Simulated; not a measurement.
# Iron, hcp under revPBE: from relaxation to bulk modulus, part 2 of 3

The plan for iron in the hcp structure: relax it, solve it on a dense k-mesh, then scale the cell to 7 volumes from 88 to 112 % of the relaxed one and try a fit of the equation of state. The start is antiferromagnetic (alternate layers). The k-meshes are 14×14×8 for the relaxation; 24×24×13 for the dense run; 16×16×9 for the volumes.

DFT, revPBE, plane waves (420 eV) with PAW, scalar-relativistic.

**7. Equation of state: 100 %**

This is Fe in the hcp structure; at room conditions it is bcc.

input.yaml reads:

```yaml
crystal:
  lattice:
    - [2.4738760859, 0.0, 0.0]
    - [-1.236938043, 2.1424395362, 0.0]
    - [0.0, 0.0, 3.9078896309]
  atoms:
    - { symbol: Fe, position: [0.3333333333, 0.6666666667, 0.25], spin: 2.5 }
    - { symbol: Fe, position: [0.6666666667, 0.3333333333, 0.75], spin: -2.5 }
hamiltonian:
  xc: revpbe
  pseudopotentials:
    kind: paw
    paw:
      Fe: "pseudopotentials/Fe.paw"
basis:
  ecutwfc: 420
  fft_grid_basis: typed
kpoints:
  mp_grid: { grid: [16, 16, 9], shift: [0, 0, 0] }
magnetization:
  spin_polarized: true
scf:
  occupations: { method: fermi_dirac, width: 0.05 }
  lower_state_search: "off"
output:
  stress: true
  write_density: true
  write_potential: true
  elf: true
  volumetric_format: npy
```

Standard output:

```text
Warning: RAYON_NUM_THREADS=2 ignored (pool sized by the plan → 2); use --threads N
[... 8 set-up lines as earlier in the session ...]
Crystal: 2 atoms, lattice volume = 20.712 Å³
Basis set: ecut = 420 eV, 391 PW (Γ)
Bands: 23, of which v1, the nominal top of the filled ones, is band 16 counted from 1 (15 counted from 0)
[... 2 set-up lines as earlier in the session ...]
Magnetic group: BNS 194.267 (UNI 1497), of the structure as read, at distance tolerance 2.7e-5 Å
k-points: 150 of 2304 (time reversal used)
[... 5 set-up lines as earlier in the session ...]
Starting moments: Σ|m| = 5 μB on 2 of 2 sites
Starting magnetic order: antiferromagnet; an inversion exchanges its spin sublattices: spin-degenerate at every k-point
[... 2 set-up lines as earlier in the session ...]
SCF iter   1: F=—  HF=-8967.449987 eV  |F-HF|=—  |Δ(HF+E_count)|=         —  Δρ=8.50e-2 (↑8.50e-2 ↓8.50e-2)  dr2=1.36e0  dr2_m=8.52e-1  M=0.000 μB ∫|m|=3.577 μB  β_m=0.30  ethr=3.10e-3  ⟨swp⟩=5.0  Hψ=26516  notcnv=0  defer=15
preconditioner: auto → none  [metal: Δε(μ)=0.022 eV  Ē_g=9.526 eV  σ=0.050 eV  W_gap=0.11  n_scr=8 (ndim 8)  ℏωp=32.6 eV  f_vac=0.000  D(μ)=2.04/eV (n_scr^D=22)  sad-step TF]
SCF iter   2: F=—  HF=-8967.338396 eV  |F-HF|=—  |Δ(HF+E_count)|=   1.12e-1  Δρ=5.55e-2 (↑5.55e-2 ↓5.55e-2)  dr2=2.76e-1  dr2_m=4.86e-1  M=0.000 μB ∫|m|=3.506 μB  β_m=0.30  ethr=3.10e-3  ⟨swp⟩=2.1  Hψ=11064  notcnv=0  defer=208
SCF iter   3: F=—  HF=-8967.314356 eV  |F-HF|=—  |Δ(HF+E_count)|=   2.40e-2  Δρ=4.10e-2 (↑4.09e-2 ↓4.10e-2)  dr2=1.42e-2  dr2_m=3.14e-1  M=-0.000 μB ∫|m|=3.421 μB  β_m=0.30  ethr=8.61e-4  ⟨swp⟩=2.6  Hψ=10761  notcnv=0  defer=208
SCF iter   4: F=—  HF=-8967.341611 eV  |F-HF|=—  |Δ(HF+E_count)|=   2.73e-2  Δρ=3.65e-2 (↑3.65e-2 ↓3.50e-2)  dr2=1.43e-3  dr2_m=2.42e-1  M=0.001 μB ∫|m|=3.313 μB  β_m=0.30  ethr=4.44e-5  ⟨swp⟩=2.8  Hψ=14210  notcnv=0  defer=198
SCF iter   5: F=—  HF=-8967.376134 eV  |F-HF|=—  |Δ(HF+E_count)|=   3.45e-2  Δρ=3.79e-2 (↑2.57e-2 ↓3.79e-2)  dr2=3.80e-2  dr2_m=1.92e-1  M=-0.008 μB ∫|m|=3.214 μB  β_m=0.30  ethr=4.48e-6  ⟨swp⟩=2.0  Hψ=12977  notcnv=0  defer=196
SCF iter   6: F=—  HF=-8967.397111 eV  |F-HF|=—  |Δ(HF+E_count)|=   2.10e-2  Δρ=2.91e-2 (↑2.91e-2 ↓2.81e-2)  dr2=7.69e-4  dr2_m=1.55e-1  M=-0.000 μB ∫|m|=3.119 μB  β_m=0.30  ethr=4.48e-6  ⟨swp⟩=2.5  Hψ=12806  notcnv=0  defer=188
SCF iter   7: F=—  HF=-8967.414168 eV  |F-HF|=—  |Δ(HF+E_count)|=   1.71e-2  Δρ=2.54e-2 (↑2.54e-2 ↓2.50e-2)  dr2=6.90e-4  dr2_m=1.20e-1  M=-0.000 μB ∫|m|=3.042 μB  β_m=0.30  ethr=2.40e-6  ⟨swp⟩=2.0  Hψ=13736  notcnv=0  defer=180
SCF iter   8: F=—  HF=-8967.425906 eV  |F-HF|=—  |Δ(HF+E_count)|=   1.17e-2  Δρ=2.43e-2 (↑2.43e-2 ↓2.43e-2)  dr2=4.79e-4  dr2_m=1.12e-1  M=-0.000 μB ∫|m|=2.943 μB  β_m=0.30  ethr=2.16e-6  ⟨swp⟩=2.0  Hψ=12849  notcnv=0  defer=180
SCF iter   9: F=—  HF=-8967.436267 eV  |F-HF|=—  |Δ(HF+E_count)|=   1.04e-2  Δρ=2.27e-2 (↑2.27e-2 ↓2.27e-2)  dr2=5.22e-4  dr2_m=9.77e-2  M=-0.000 μB ∫|m|=2.859 μB  β_m=0.30  ethr=1.50e-6  ⟨swp⟩=2.1  Hψ=10330  notcnv=0  defer=180
SCF iter  10: F=—  HF=-8967.444899 eV  |F-HF|=—  |Δ(HF+E_count)|=   8.63e-3  Δρ=2.10e-2 (↑2.10e-2 ↓2.10e-2)  dr2=9.25e-5  dr2_m=8.34e-2  M=-0.000 μB ∫|m|=2.783 μB  β_m=0.30  ethr=1.50e-6  ⟨swp⟩=2.0  Hψ=11965  notcnv=0  defer=180
SCF iter  11: F=—  HF=-8967.452524 eV  |F-HF|=—  |Δ(HF+E_count)|=   7.62e-3  Δρ=2.00e-2 (↑2.00e-2 ↓2.00e-2)  dr2=2.46e-4  dr2_m=7.56e-2  M=-0.000 μB ∫|m|=2.704 μB  β_m=0.30  ethr=2.89e-7  ⟨swp⟩=2.0  Hψ=11057  notcnv=0  defer=179
SCF iter  12: F=—  HF=-8967.459452 eV  |F-HF|=—  |Δ(HF+E_count)|=   6.93e-3  Δρ=1.91e-2 (↑1.91e-2 ↓1.91e-2)  dr2=6.44e-4  dr2_m=6.89e-2  M=-0.000 μB ∫|m|=2.629 μB  β_m=0.30  ethr=2.89e-7  ⟨swp⟩=2.0  Hψ=10822  notcnv=0  defer=175
SCF iter  13: F=—  HF=-8967.465832 eV  |F-HF|=—  |Δ(HF+E_count)|=   6.38e-3  Δρ=1.83e-2 (↑1.83e-2 ↓1.83e-2)  dr2=1.27e-3  dr2_m=6.30e-2  M=-0.000 μB ∫|m|=2.556 μB  β_m=0.30  ethr=2.89e-7  ⟨swp⟩=2.0  Hψ=10766  notcnv=0  defer=170
SCF iter  14: F=—  HF=-8967.471671 eV  |F-HF|=—  |Δ(HF+E_count)|=   5.84e-3  Δρ=1.76e-2 (↑1.76e-2 ↓1.76e-2)  dr2=2.06e-3  dr2_m=5.72e-2  M=-0.000 μB ∫|m|=2.487 μB  β_m=0.30  ethr=2.89e-7  ⟨swp⟩=2.2  Hψ=10938  notcnv=0  defer=168
Mixer restart at iter 14: flushing history
spin-set hold released at iteration 14 (site moments contracting): the magnetisation degrees of freedom join the quasi-Newton model from the next iteration; the mixer history was flushed
SCF iter  15: F=—  HF=-8967.476052 eV  |F-HF|=—  |Δ(HF+E_count)|=   4.38e-3  Δρ=1.59e-2 (↑1.59e-2 ↓1.58e-2)  dr2=3.74e-4  dr2_m=4.73e-2  M=-0.000 μB ∫|m|=2.432 μB  β_m=0.32  ethr=2.89e-7  ⟨swp⟩=2.2  Hψ=13205  notcnv=0  defer=165
SCF iter  16: F=—  HF=-8967.497779 eV  |F-HF|=—  |Δ(HF+E_count)|=   2.17e-2  Δρ=1.91e-2 (↑1.25e-2 ↓1.91e-2)  dr2=4.00e-2  dr2_m=3.67e-2  M=-0.002 μB ∫|m|=2.202 μB  β_m=0.21  ethr=2.89e-7  ⟨swp⟩=3.0  Hψ=16415  notcnv=0  defer=162
SCF iter  17: F=—  HF=-8967.527002 eV  |F-HF|=—  |Δ(HF+E_count)|=   2.92e-2  Δρ=3.53e-2 (↑3.53e-2 ↓1.74e-2)  dr2=6.80e-1  dr2_m=1.61e-2  M=0.022 μB ∫|m|=1.940 μB  β_m=0.05  ethr=2.89e-7  ⟨swp⟩=3.2  Hψ=19880  notcnv=0  defer=155  recentre
SCF iter  18: F=—  HF=-8967.497821 eV  |F-HF|=—  |Δ(HF+E_count)|=   2.92e-2  Δρ=1.06e-2 (↑9.17e-3 ↓1.06e-2)  dr2=7.37e-4  dr2_m=1.83e-2  M=-0.000 μB ∫|m|=2.096 μB  β_m=0.18  ethr=2.89e-7  ⟨swp⟩=2.8  Hψ=15763  notcnv=0  defer=149
SCF iter  19: F=—  HF=-8967.516194 eV  |F-HF|=—  |Δ(HF+E_count)|=   1.84e-2  Δρ=6.74e-3 (↑5.76e-3 ↓6.74e-3)  dr2=3.23e-3  dr2_m=4.83e-3  M=-0.001 μB ∫|m|=1.615 μB  β_m=0.61  ethr=2.89e-7  ⟨swp⟩=3.0  Hψ=16273  notcnv=0  defer=147
SCF iter  20: F=—  HF=-8967.517300 eV  |F-HF|=—  |Δ(HF+E_count)|=   1.11e-3  Δρ=6.08e-3 (↑4.45e-3 ↓6.08e-3)  dr2=9.72e-4  dr2_m=5.12e-3  M=-0.000 μB ∫|m|=1.526 μB  β_m=0.30  ethr=2.89e-7  ⟨swp⟩=2.1  Hψ=13177  notcnv=0  defer=144
SCF iter  21: F=—  HF=-8967.522349 eV  |F-HF|=—  |Δ(HF+E_count)|=   5.05e-3  Δρ=4.32e-3 (↑4.04e-3 ↓4.32e-3)  dr2=2.89e-4  dr2_m=3.09e-3  M=0.001 μB ∫|m|=1.302 μB  β_m=0.18  ethr=2.89e-7  ⟨swp⟩=2.5  Hψ=13975  notcnv=0  defer=144
SCF iter  22: F=—  HF=-8967.528227 eV  |F-HF|=—  |Δ(HF+E_count)|=   5.88e-3  Δρ=3.60e-3 (↑2.25e-3 ↓3.60e-3)  dr2=6.39e-4  dr2_m=1.53e-3  M=0.001 μB ∫|m|=0.983 μB  β_m=0.68  ethr=2.89e-7  ⟨swp⟩=2.9  Hψ=15378  notcnv=0  defer=143
SCF iter  23: F=—  HF=-8967.532532 eV  |F-HF|=—  |Δ(HF+E_count)|=   4.31e-3  Δρ=1.53e-3 (↑1.53e-3 ↓1.52e-3)  dr2=1.96e-4  dr2_m=3.32e-4  M=0.002 μB ∫|m|=0.413 μB  β_m=0.84  ethr=2.89e-7  ⟨swp⟩=3.0  Hψ=16318  notcnv=0  defer=140
SCF iter  24: F=—  HF=-8967.533135 eV  |F-HF|=—  |Δ(HF+E_count)|=   6.03e-4  Δρ=6.27e-4 (↑4.64e-4 ↓6.27e-4)  dr2=3.45e-5  dr2_m=4.58e-5  M=0.001 μB ∫|m|=0.125 μB  β_m=0.92  ethr=2.89e-7  ⟨swp⟩=2.5  Hψ=15259  notcnv=0  defer=140
SCF iter  25: F=—  HF=-8967.533248 eV  |F-HF|=—  |Δ(HF+E_count)|=   1.13e-4  Δρ=1.39e-3 (↑1.39e-3 ↓1.33e-3)  dr2=1.79e-3  dr2_m=2.91e-6  M=0.001 μB ∫|m|=0.032 μB  β_m=0.62  ethr=1.08e-7  ⟨swp⟩=2.2  Hψ=11668  notcnv=0  defer=139  recentre
SCF iter  26: F=—  HF=-8967.533170 eV  |F-HF|=—  |Δ(HF+E_count)|=   7.79e-5  Δρ=6.53e-4 (↑4.83e-4 ↓6.53e-4)  dr2=1.98e-4  dr2_m=2.13e-5  M=0.001 μB ∫|m|=0.099 μB  β_m=0.58  ethr=1.08e-7  ⟨swp⟩=2.3  Hψ=11296  notcnv=0  defer=139
SCF iter  27: F=—  HF=-8967.533194 eV  |F-HF|=—  |Δ(HF+E_count)|=   2.41e-5  Δρ=2.14e-4 (↑1.43e-4 ↓2.14e-4)  dr2=1.55e-5  dr2_m=1.62e-6  M=0.001 μB ∫|m|=0.033 μB  β_m=0.42  ethr=1.08e-7  ⟨swp⟩=2.1  Hψ=11082  notcnv=0  defer=139
SCF iter  28: F=—  HF=-8967.533195 eV  |F-HF|=—  |Δ(HF+E_count)|=   8.11e-7  Δρ=4.29e-5 (↑3.25e-5 ↓4.29e-5)  dr2=1.55e-7  dr2_m=1.19e-7  M=0.000 μB ∫|m|=0.011 μB  β_m=0.70  ethr=4.84e-8  ⟨swp⟩=2.0  Hψ=9234  notcnv=0  defer=139
iter 29 did not close the SCF: its close was put off for a magnetic moment that had not settled (scf_convergence_deferred on its scf_iter line)
SCF iter  29: F=-8967.533195 eV  HF=-8967.533195 eV  |F-HF|=1.91e-8  |Δ(HF+E_count)|=   5.95e-8  Δρ=1.96e-5 (↑1.96e-5 ↓1.76e-5)  dr2=3.17e-8  dr2_m=4.71e-8  M=0.000 μB ∫|m|=0.010 μB  β_m=0.85  ethr=3.13e-10  ⟨swp⟩=10.0  Hψ=44914  notcnv=0
iter 30 did not close the SCF: its close was put off for a magnetic moment that had not settled (scf_convergence_deferred on its scf_iter line)
SCF iter  30: F=-8967.533195 eV  HF=-8967.533195 eV  |F-HF|=4.45e-9  |Δ(HF+E_count)|=   8.53e-8  Δρ=1.33e-5 (↑1.33e-5 ↓1.28e-5)  dr2=9.56e-9  dr2_m=2.45e-8  M=0.000 μB ∫|m|=0.008 μB  β_m=0.93  ethr=9.92e-11  ⟨swp⟩=6.0  Hψ=40532  notcnv=0
iter 31 did not close the SCF: its close was put off for a magnetic moment that had not settled (scf_convergence_deferred on its scf_iter line)
SCF iter  31: F=-8967.533195 eV  HF=-8967.533195 eV  |F-HF|=1.86e-8  |Δ(HF+E_count)|=   1.14e-7  Δρ=1.20e-5 (↑9.44e-6 ↓1.20e-5)  dr2=2.27e-8  dr2_m=5.59e-9  M=0.000 μB ∫|m|=0.004 μB  β_m=0.96  ethr=2.99e-11  ⟨swp⟩=5.5  Hψ=41908  notcnv=0
iter 32 did not close the SCF: its close was put off for a magnetic moment that had not settled (scf_convergence_deferred on its scf_iter line)
SCF iter  32: F=-8967.533195 eV  HF=-8967.533195 eV  |F-HF|=4.03e-9  |Δ(HF+E_count)|=   2.32e-8  Δρ=4.88e-6 (↑4.88e-6 ↓3.31e-6)  dr2=4.38e-9  dr2_m=8.02e-10  M=-0.000 μB ∫|m|=0.000 μB  β_m=0.90  ethr=2.99e-11  ⟨swp⟩=5.5  Hψ=41434  notcnv=0
iter 33 did not close the SCF: its close was put off for a magnetic moment that had not settled (scf_convergence_deferred on its scf_iter line)
SCF iter  33: F=-8967.533195 eV  HF=-8967.533195 eV  |F-HF|=1.09e-8  |Δ(HF+E_count)|=  6.58e-10  Δρ=4.21e-6 (↑4.15e-6 ↓4.21e-6)  dr2=1.10e-8  dr2_m=1.50e-10  M=-0.000 μB ∫|m|=0.000 μB  β_m=0.75  ethr=1.37e-11  ⟨swp⟩=4.6  Hψ=34510  notcnv=0
SCF iter  34: F=—  HF=-8967.533195 eV  |F-HF|=—  |Δ(HF+E_count)|=   2.74e-9  Δρ=1.09e-5 (↑1.07e-5 ↓1.09e-5)  dr2=1.16e-7  dr2_m=1.33e-10  M=-0.000 μB ∫|m|=0.000 μB  β_m=0.43  ethr=1.37e-11  ⟨swp⟩=2.2  Hψ=9252  notcnv=0  recentre
iter 35 did not close the SCF: its close was put off for a magnetic moment that had not settled (scf_convergence_deferred on its scf_iter line)
SCF iter  35: F=-8967.533195 eV  HF=-8967.533195 eV  |F-HF|=5.46e-12  |Δ(HF+E_count)|=   3.60e-9  Δρ=6.68e-7 (↑6.68e-7 ↓5.81e-7)  dr2=4.58e-11  dr2_m=6.16e-11  M=-0.000 μB ∫|m|=0.000 μB  β_m=0.72  ethr=1.37e-11  ⟨swp⟩=4.8  Hψ=32299  notcnv=0
SCF iter  36: F=-8967.533195 eV  HF=-8967.533195 eV  |F-HF|=2.91e-11  |Δ(HF+E_count)|=  9.64e-11  Δρ=4.70e-7 (↑2.53e-7 ↓4.70e-7)  dr2=4.04e-11  dr2_m=1.86e-11  M=-0.000 μB ∫|m|=0.000 μB  ethr=1.00e-12  ⟨swp⟩=4.2  Hψ=31133  notcnv=0
WARN: the starting moments were not kept: the SCF closed with an absolute magnetisation of 6.8e-5 μB, where they sum to 5 μB in size (2 sites). That is at most 0.1 of that sum. Measured as dr2_m measures the in/out step, that magnetisation stands 3.9e-9 eV from none, at or under the dr2_threshold of 1.0e-7 eV: it is no larger than a step whose dr2_m would equal this threshold. The system may hold no moment; this SCF shows only that its start led to no more than that. To try another start: raise the starting moments (crystal.atoms[].spin, magnetization.per_species, magnetization.initial_magnetization, or on a non-collinear deck that types none of these the spinor_matrix: blocks that start its atoms; where the total moment is fixed, keep their sum and leave initial_magnetization as it is; typed ones take the place of any that the run laid by itself, positive ones on a crystal's lanthanoids without a Hubbard term where scf.initial_density.shell_occupations: [] is typed) or, if the notice of its spin-set hold's release reads "site moments contracting" or "site moments show no strong build", lengthen the hold (scf.mixing.spin_hold: { on: { confirm: 4 } }). Each may lead to a state that holds a moment. A second SCF, from the converged charge density, with the starting moments and any scf.initial_density.shell_occupations laid on it anew, would have followed, and was not run: the deck does not ask for one (magnetization.retry_lost_moments is false, the default). To let it run, set magnetization.retry_lost_moments: true and run the deck again, where that key's refused combinations let it; where memory then withholds it, that run's warning says so.
SCF 1 converged in 36 iterations: F = -8967.533195 eV  dr2 = 4.04e-11
SCF converged after 36 iterations
Magnetization: -0.0000 μB (16.0000 up, 16.0000 down)
Absolute magnetization: 0.0001 μB (∫|ρ↑−ρ↓|, with the PAW one-centre terms)
Spin contamination: 0.0000 ħ² per cell (⟨S²⟩ above its minimum at these occupations)
Per-site moments (μB) at R_I (Å): [(3.0509607623434165e-5, 0.9983796482243353), (-3.59506665826314e-5, 0.9983796482243353)]
Free energy (F): -8967.533195 eV
Harris-Foulkes:  -8967.533195 eV  (|F-HF|=2.91e-11)
Internal energy: -8967.514808 eV  (E = F + TS)
E sigma→0 (E₀):  -8967.524002 eV
Entropy (-TS):   -0.018387 eV (-9.194 meV/atom)
Fermi energy:    20.773527 eV
--- Per-component energies (eV) ---
  E_band       = -363.126742
  E_kinetic    = 709.011207
  E_local      = -3890.256332  (includes V_loc(G=0)·N_el)
  E_nonlocal   = 425.399198
  E_hartree    = 1644.529325
  E_xc         = -238.809916
  E_vxc        = -307.486528  (∫ρ·V_xc dr)
  E_paw        = -2733.683540  (= ΣΔE_a)
  E_vpaw       = -588.855027  (= ΣTr[D̂ρ^β])
  E_aug_tail   = 0.001855  (compensation charges beyond the density's cutoff)
  E_ewald      = -4883.637973
  E_core_change = -0.068632  (= ΣΔE_core)
  E_smearing   = -0.018387  (= −TS)
  E_closure    = 0.000000  (closes the sum)
  Σ components = -8967.533195   (vs F -8967.533195, Δ=0.00e0)
--- Stress (GPa, compression-positive) ---
       -0.209731       0.000000       0.000000
        0.000000      -0.209731      -0.000000
        0.000000      -0.000000       0.129823
  P = ⅓ Tr σ = -0.0965 GPa (-0.965 kbar)
--- Band table (eV; the first three rows and the last of 300) ---
  k-point 0 ↑: bands = ["-66.5554", "-66.4291", "-32.8282", "-32.3109", "-32.3109", "-32.2178", "-32.2178", "-32.2057", "11.8191", "15.8821", "19.1518", "19.1518", "19.2862", "19.6117", "19.6117", "19.9438", "19.9438", "21.2061", "21.4828", "21.4828", "29.3608", "41.9287", "45.4424"]
  k-point 1 ↑: bands = ["-66.5516", "-66.4329", "-32.8099", "-32.3081", "-32.3081", "-32.2250", "-32.2206", "-32.2206", "11.9569", "15.8592", "19.0942", "19.0942", "19.2366", "19.5579", "19.5579", "20.0652", "20.0652", "20.7753", "21.4816", "21.4816", "30.0367", "41.8462", "45.1303"]
  k-point 2 ↑: bands = ["-66.5406", "-66.4439", "-32.7572", "-32.3001", "-32.3001", "-32.2805", "-32.2287", "-32.2287", "12.3613", "15.7380", "19.0023", "19.0023", "19.0999", "19.4200", "19.4200", "19.8717", "20.3398", "20.3398", "21.4585", "21.4585", "31.7179", "41.5908", "44.3651"]
  k-point 149 ↓: bands = ["-66.4215", "-66.4198", "-32.6893", "-32.6857", "-32.5479", "-32.5147", "-32.3140", "-32.3081", "17.2231", "17.2977", "17.6920", "17.7215", "18.5282", "18.5955", "20.0045", "20.2160", "21.4903", "21.5571", "26.9683", "27.3526", "29.3254", "30.1277", "32.0922"]
```

Wall time 36 s (2 threads of Arm Neoverse V1, shared host); peak memory 0.41 GiB.

Density in a lattice plane of the grid's cell (edges 2.47 and 3.91 Å, at 0.333 of the third edge), which holds Fe. It is the smooth density of the valence electrons, not physical close to the nuclei.

Values in e/Å³, 12 rows by 8 columns:
```
 0.42  0.32  0.34  0.52  1.52  3.03  2.57  1.05
 0.67  0.37  0.42  1.23  6.77 15.63 12.80  4.16
 0.94  0.41  0.49  2.00 12.49 30.65 24.65  7.42
 0.67  0.37  0.42  1.23  6.77 15.63 12.80  4.16
 0.42  0.32  0.34  0.52  1.52  3.03  2.57  1.05
 0.34  0.32  0.33  0.36  0.43  0.48  0.47  0.40
 0.42  0.49  0.49  0.41  0.36  0.34  0.35  0.36
 0.67  1.18  1.15  0.63  0.39  0.33  0.34  0.42
 0.94  1.94  1.85  0.85  0.43  0.33  0.34  0.47
 0.67  1.18  1.15  0.63  0.39  0.33  0.34  0.42
 0.42  0.49  0.49  0.41  0.36  0.34  0.35  0.36
 0.34  0.32  0.33  0.36  0.43  0.48  0.47  0.40
```
Columns run along the first of these edges and rows up along the second, over one cell in 8 and 12 even steps from the bottom left corner. Atoms in the plane (fractional): Fe at (0.67, 0.75).

**8. Equation of state: 104 %**

Edit input.yaml of step 7 so:

```diff
@@ -2,5 +2,5 @@
   lattice:
-    - [2.4738760859, 0.0, 0.0]
-    - [-1.236938043, 2.1424395362, 0.0]
-    - [0.0, 0.0, 3.9078896309]
+    - [2.5064308203, 0.0, 0.0]
+    - [-1.2532154102, 2.1706327632, 0.0]
+    - [0.0, 0.0, 3.9593151286]
   atoms:
@@ -26,5 +26 @@
   stress: true
-  write_density: true
-  write_potential: true
-  elf: true
-  volumetric_format: npy
```

Standard output (excerpt; [...] marks lines left out):

```text
Warning: RAYON_NUM_THREADS=2 ignored (pool sized by the plan → 2); use --threads N
[...]
[... 3 set-up lines as earlier in the session ...]
[...]
Crystal: 2 atoms, lattice volume = 21.541 Å³
Basis set: ecut = 420 eV, 403 PW (Γ)
Bands: 23, of which v1, the nominal top of the filled ones, is band 16 counted from 1 (15 counted from 0)
[... 1 set-up line as earlier in the session ...]
[...]
Spin contamination: 0.2742 ħ² per cell (⟨S²⟩ above its minimum at these occupations)
Per-site moments (μB) at R_I (Å): [(0.6485298119507374, 1.0115177291724111), (-0.6485419864848042, 1.0115177291724111)]
Free energy (F): -8967.509007 eV
[...]
E sigma→0 (E₀):  -8967.497744 eV
Entropy (-TS):   -0.022526 eV (-11.263 meV/atom)
Fermi energy:    19.847566 eV
[...]
--- Stress (GPa, compression-positive) ---
       -8.553720      -0.000000       0.000000
       -0.000000      -8.553720       0.000000
        0.000000       0.000000      -5.516686
  P = ⅓ Tr σ = -7.5414 GPa (-75.414 kbar)
```

Run time: 24 s. Hardware: 2 threads of Arm Neoverse V1, shared host; peak memory 0.4 GiB.

**9. Equation of state: 108 %**

Edit input.yaml of step 8 so:

```diff
@@ -2,5 +2,5 @@
   lattice:
-    - [2.5064308203, 0.0, 0.0]
-    - [-1.2532154102, 2.1706327632, 0.0]
-    - [0.0, 0.0, 3.9593151286]
+    - [2.5381611612, 0.0, 0.0]
+    - [-1.2690805806, 2.1981120445, 0.0]
+    - [0.0, 0.0, 4.0094383627]
   atoms:
```

Standard output (excerpt; [...] marks lines left out):

```text
Warning: RAYON_NUM_THREADS=2 ignored (pool sized by the plan → 2); use --threads N
[...]
[... 3 set-up lines as earlier in the session ...]
[...]
Crystal: 2 atoms, lattice volume = 22.369 Å³
Basis set: ecut = 420 eV, 439 PW (Γ)
Bands: 23, of which v1, the nominal top of the filled ones, is band 16 counted from 1 (15 counted from 0)
[... 1 set-up line as earlier in the session ...]
[...]
Spin contamination: 0.8820 ħ² per cell (⟨S²⟩ above its minimum at these occupations)
Per-site moments (μB) at R_I (Å): [(1.3418015257990399, 1.0243231104800334), (-1.3417148523412699, 1.0243231104800334)]
Free energy (F): -8967.468885 eV
[...]
E sigma→0 (E₀):  -8967.455797 eV
Entropy (-TS):   -0.026176 eV (-13.088 meV/atom)
Fermi energy:    19.056836 eV
[...]
--- Stress (GPa, compression-positive) ---
      -10.911640       0.000000      -0.000000
        0.000000     -10.911640      -0.000000
       -0.000000      -0.000000      -3.326986
  P = ⅓ Tr σ = -8.3834 GPa (-83.834 kbar)
```

It took 20 s on 2 threads of Arm Neoverse V1, shared host; peak memory 0.4 GiB.

**10. Equation of state: 112 %**

Edit input.yaml of step 9 so:

```diff
@@ -2,5 +2,5 @@
   lattice:
-    - [2.5381611612, 0.0, 0.0]
-    - [-1.2690805806, 2.1981120445, 0.0]
-    - [0.0, 0.0, 4.0094383627]
+    - [2.569117397, 0.0, 0.0]
+    - [-1.2845586985, 2.2249209311, 0.0]
+    - [0.0, 0.0, 4.0583387718]
   atoms:
@@ -26 +26,5 @@
   stress: true
+  write_density: true
+  write_potential: true
+  elf: true
+  volumetric_format: npy
```

Standard output (excerpt; [...] marks lines left out):

```text
Warning: RAYON_NUM_THREADS=2 ignored (pool sized by the plan → 2); use --threads N
[...]
[... 3 set-up lines as earlier in the session ...]
[...]
Crystal: 2 atoms, lattice volume = 23.198 Å³
Basis set: ecut = 420 eV, 463 PW (Γ)
Bands: 23, of which v1, the nominal top of the filled ones, is band 16 counted from 1 (15 counted from 0)
[... 1 set-up line as earlier in the session ...]
[...]
Free energy (F): -8967.424987 eV
[...]
E sigma→0 (E₀):  -8967.413384 eV
Entropy (-TS):   -0.023206 eV (-11.603 meV/atom)
Fermi energy:    18.313707 eV
[...]
--- Stress (GPa, compression-positive) ---
      -12.469222       0.000000       0.000000
        0.000000     -12.469222       0.000000
       -0.000000       0.000000      -3.750357
  P = ⅓ Tr σ = -9.5629 GPa (-95.629 kbar)
--- Band table (eV; the first three rows and the last of 300) ---
[... band rows left out ...]
[...]
```

It took 21 s on 2 threads of Arm Neoverse V1, shared host; peak memory 0.42 GiB.

(Part 2 of 3 ends here.)
